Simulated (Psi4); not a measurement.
# U-r2SCAN-3c/def2-mTZVPP (density fitting, core potential) run of CaI (SMILES [Ca][I])

What is the vertical ionisation energy of CaI at U-r2SCAN-3c/def2-mTZVPP (density fitting, core potential)? 

The results are computed with Psi4 1.11.

### 1 The system as given

The species is CaI (2 atoms), typed as a doublet with charge 0. As SMILES, `[Ca][I]`. The shape comes from GFN2-xTB (4 decimals), which is rough for such elements, and wasn't checked as a minimum.

Bond lengths: Ca1–I2 2.927 Å.

### 2 The energy at U-r2SCAN-3c/def2-mTZVPP (density fitting, core potential)

File cai.sdf:

```

     RDKit          3D

  2  1  0  0  0  0  0  0  0  0999 V2000
    0.0000    0.0000    0.0000 Ca  0  0  0  0  0  1  0  0  0  0  0  0
    0.0000    0.0000    2.9272 I   0  0  0  0  0  0  0  0  0  0  0  0
  2  1  1  0
M  RAD  1   1   2
M  END
$$$$
```

File cai.py:

```python
import psi4
from rdkit import Chem

psi4.set_memory(1600000000)
psi4.set_num_threads(1)
psi4.set_output_file('psi4.out', False)

rd = Chem.SDMolSupplier('cai.sdf', removeHs=False, sanitize=False)[0]
xyz = rd.GetConformer().GetPositions()
atoms = '\n'.join(f'{a.GetSymbol()} {x:.4f} {y:.4f} {z:.4f}' for a, (x, y, z) in zip(rd.GetAtoms(), xyz))
mol = psi4.geometry('0 2\n' + atoms + '\nno_reorient\nno_com')

options = {'reference': 'uks', 'scf_type': 'disk_df'}
psi4.set_options(options)

e_tot, wfn = psi4.energy("r2scan-3c", return_wfn=True)
print(f'r2scan-3c energy: {e_tot:.10f} Eh')
```

Started as:

```console
$ python cai.py
```

psi4.out, cut to the lines that bear on the results:

```text
[...]
    !!!  WARNING: ECP capability is in beta. Please check occupations closely.  !!!
[...]
  Running in c2v symmetry.
[...]
  Nuclear repulsion =   90.389657466179287
[...]
  Multiplicity = 2
[...]
  Nalpha       = 23
  Nbeta        = 22
[...]
    Number of basis functions: 64
[...]
Warning! Irrep has more beta than alpha electrons in symmetry 1 orbitals.
Warning! Irrep has more beta than alpha electrons in symmetry 1 orbitals.
    DOCC [    12,    1,    4,    4 ]
[...]
   @DF-UKS iter   1:  -974.53625498381450   -1.79261e+00   3.09878e-02 DIIS/ADIIS
[...]
   @DF-UKS iter  11:  -975.34506409375626   -3.31897e-09   3.93303e-07 DIIS
[...]
   @S^2 Observed:                7.505031069E-01
[...]
    Orbital Energies [Eh]
    ---------------------
    Alpha Occupied:
       1A1  -145.035559     2A1   -15.346408     1B2   -12.462451
       1B1   -12.462451     3A1   -12.460818     4A1    -6.764307
       5A1    -4.773872     2B1    -4.770880     2B2    -4.770880
       6A1    -1.811243     3B1    -1.810066     3B2    -1.810066
       1A2    -1.807314     7A1    -1.807238     8A1    -1.790429
       4B1    -1.076439     4B2    -1.076439     9A1    -1.071409
      10A1    -0.603240    11A1    -0.248651     5B1    -0.218887
       5B2    -0.218887    12A1    -0.150323
    Alpha Virtual:
       6B2    -0.071674     6B1    -0.071673     2A2    -0.069119
[...]
  @DF-UKS Final Energy:  -975.34506409375626
   => Energetics <=
    Nuclear Repulsion Energy =             90.3896574661792869
    One-Electron Energy =               -1626.2306280052521288
    Two-Electron Energy =                 618.9159961599602866
    DFT Exchange-Correlation Energy =     -58.4195592248216755
    Empirical Dispersion Energy =          -0.0005304898219156
    VV10 Nonlocal Energy =                  0.0000000000000000
    Total Energy =                       -975.3450640937562639
[...]
 Multipole Moments:
 ------------------------------------------------------------------------------------
     Multipole            Electronic (a.u.)      Nuclear  (a.u.)        Total (a.u.)
 ------------------------------------------------------------------------------------
 L = 1.  Multiply by 2.5417464519 to convert [e a0] to [Debye]
 Dipole X            :          0.0000000            0.0000000            0.0000000
 Dipole Y            :          0.0000000            0.0000000            0.0000000
 Dipole Z            :       -140.3755994          138.2901579           -2.0854415
 Magnitude           :                                                    2.0854415
[...]
```

The script printed:

```text
r2scan-3c energy: -975.3450640938 Eh
```

It took 6.6 s on 1 thread of Intel Xeon 6975P-C (Granite Rapids), shared host; peak memory 0.42 GiB.

### 3 The singlet cation

File cai.xyz:

```xyz
2
CaI
Ca     0.000000     0.000000     0.000000
I      0.000000     0.000000     2.927200
```

File cai.py:

```python
import psi4

psi4.set_memory(1600000000)
psi4.set_num_threads(1)
psi4.set_output_file('output.dat', False)

with open('cai.xyz') as f:
    atoms = ''.join(f.readlines()[2:])
molecule = psi4.geometry('1 1\n' + atoms + 'no_reorient\nno_com')

psi4.set_options({
    'reference': 'uks',
    'scf_type': 'disk_df',
})

result = psi4.energy("r2scan-3c")
print(f'r2scan-3c energy: {result:.10f} Eh')
```

Started as:

```console
$ python cai.py
```

output.dat, cut to the lines that bear on the results:

```text
[...]
    !!!  WARNING: ECP capability is in beta. Please check occupations closely.  !!!
[...]
  Running in c2v symmetry.
[...]
  Nuclear repulsion =   90.389657466179287
[...]
  Multiplicity = 1
[...]
  Nalpha       = 22
  Nbeta        = 22
[...]
    Number of basis functions: 64
[...]
   @DF-UKS iter   1:  -974.52044821224365   -1.77682e+00   2.86713e-02 ADIIS/DIIS
[...]
   @DF-UKS iter  10:  -975.12341680212023   -1.58002e-09   7.99792e-08 DIIS
[...]
   @S^2 Observed:               -3.197442311E-14
[...]
    Orbital Energies [Eh]
    ---------------------
    Alpha Occupied:
       1A1  -145.264935     2A1   -15.571061     1B1   -12.687252
       1B2   -12.687252     3A1   -12.686291     4A1    -6.928805
       5A1    -4.939533     2B2    -4.934742     2B1    -4.934742
       6A1    -2.010952     7A1    -1.976277     3B2    -1.974750
       3B1    -1.974750     1A2    -1.970612     8A1    -1.970536
       4B1    -1.297183     4B2    -1.297183     9A1    -1.288815
      10A1    -0.762574    11A1    -0.409835     5B2    -0.374327
       5B1    -0.374327
    Alpha Virtual:
      12A1    -0.268668    13A1    -0.253354     2A2    -0.253353
[...]
  @DF-UKS Final Energy:  -975.12341680212023
   => Energetics <=
    Nuclear Repulsion Energy =             90.3896574661792869
    One-Electron Energy =               -1617.7765037762469547
    Two-Electron Energy =                 610.5264411003154237
    DFT Exchange-Correlation Energy =     -58.2624969840732945
    Empirical Dispersion Energy =          -0.0005146082945515
    VV10 Nonlocal Energy =                  0.0000000000000000
    Total Energy =                       -975.1234168021202322
[...]
 Multipole Moments:
 ------------------------------------------------------------------------------------
     Multipole            Electronic (a.u.)      Nuclear  (a.u.)        Total (a.u.)
 ------------------------------------------------------------------------------------
 L = 1.  Multiply by 2.5417464519 to convert [e a0] to [Debye]
 Dipole X            :          0.0000000            0.0000000            0.0000000
 Dipole Y            :          0.0000000            0.0000000            0.0000000
 Dipole Z            :       -140.2500983          138.2901579           -1.9599404
 Magnitude           :                                                    1.9599404
[...]
```

On the terminal:

```text
r2scan-3c energy: -975.1234168021 Eh
```

Wall time 6 s (1 thread of Intel Xeon 6975P-C (Granite Rapids), shared host); peak memory 0.39 GiB.

### 4 Outcome

Level: U-r2SCAN-3c/def2-mTZVPP (density fitting, core potential).

| quantity | value |
| --- | --- |
| doublet CaI: total energy | -975.34506 Eh |
| doublet CaI: dipole moment | 5.30 D |
| doublet CaI: HOMO energy (highest over α and β) | -4.09 eV |
| doublet CaI: LUMO energy (lowest over α and β) | -2.62 eV |
| doublet CaI: ⟨S²⟩ | 0.751 |
| singlet cation: total energy | -975.12342 Eh |
| singlet cation: HOMO energy | -10.19 eV |
| singlet cation: LUMO energy | -7.31 eV |
| singlet cation: HOMO–LUMO gap | 2.88 eV |
| vertical ionisation energy (to the singlet cation) | 6.031 eV |

Removing an electron at fixed nuclei costs 6.03 eV (582 kJ/mol). −ε(HOMO) before ionisation, 4.09 eV, is 1.94 eV below this ionisation energy.
